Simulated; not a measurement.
This script drives the Python package of the program (0.2.0).

Script `c2h4alb_field.py`:
```python
"""Dipole of C2H4AlB in the field of point charges."""

import dft as az
from ase import Atoms
import numpy as np

BASIS_SET = "def2-SVPD"
XC = "b3lyp"


def main() -> None:
    atoms = Atoms(["B", "C", "C", "Al", "H", "H", "H", "H"], positions=[
        [-0.9007, 0.5888, -0.296],
        [0.5601, 0.9826, 0.0837],
        [0.9893, -0.2841, 0.2861],
        [-0.5344, -1.2207, -0.0868],
        [-1.8943, 1.2622, -0.6311],
        [1.0587, 1.9636, 0.1523],
        [2.0178, -0.6715, 0.5982],
        [-1.2043, -2.678, -0.1622],
    ])
    geometry = az.Crystal.molecule_from_ase(atoms)

    calculation = (
        geometry.calculation()
        .basis(gaussian=BASIS_SET)
        .functional(XC)
        .forces()
    )
    # charges +q and -q at -R and +R make a nearly even field 2 k q / R^2 at the centre
    centre = np.mean([site.position_ang for site in geometry.cartesian_sites], axis=0)
    field = 2 * 14.399645 * 3.0 / 25.0 ** 2


    def dipole(axis, sign):
        arm = 25.0 * np.eye(3)[axis]
        pair = [{"charge": sign * 3.0, "position_ang": (centre - arm).tolist()}, {"charge": -sign * 3.0, "position_ang": (centre + arm).tolist()}]
        deck = calculation.input().set(az.key.basis.gaussian.point_charges, pair)
        return np.array(az.Session.from_dict(deck).plan().execute().report["charge_distribution"]["dipole_moment_e_ang"])


    print(f"field {field:.4f} V/A")
    alpha = np.array([(dipole(axis, 1) - dipole(axis, -1)) / (2 * field) * 14.399645 for axis in range(3)])
    print("polarisability tensor (A^3)")
    print(np.array2string(alpha, precision=3, suppress_small=True))
    print(f"mean {np.trace(alpha) / 3:.3f} A^3 = {np.trace(alpha) / 3 / 0.14818471:.2f} bohr^3")


if __name__ == "__main__":
    main()
```

It is started by `python c2h4alb_field.py`. How long does it take on 1 thread of Arm Neoverse V1, with other jobs on the host, and how much memory does it need?

It took about 28 s, with a peak of 0.28 GiB, for 6 runs of the engine.

```console
$ python c2h4alb_field.py
field 0.1382 V/A
polarisability tensor (A^3)
[[10.291  0.213  1.024]
 [ 0.258 11.319 -0.234]
 [ 1.009 -0.237  6.799]]
mean 9.470 A^3 = 63.90 bohr^3
```

The geometry is a force-field or estimated start, not a minimum of this method, and the basis set is short of its limit. The field of two point charges is only nearly even. b3lyp holds the VWN-RPA fit, as in Gaussian; the form of ORCA and Turbomole is b3lyp5.
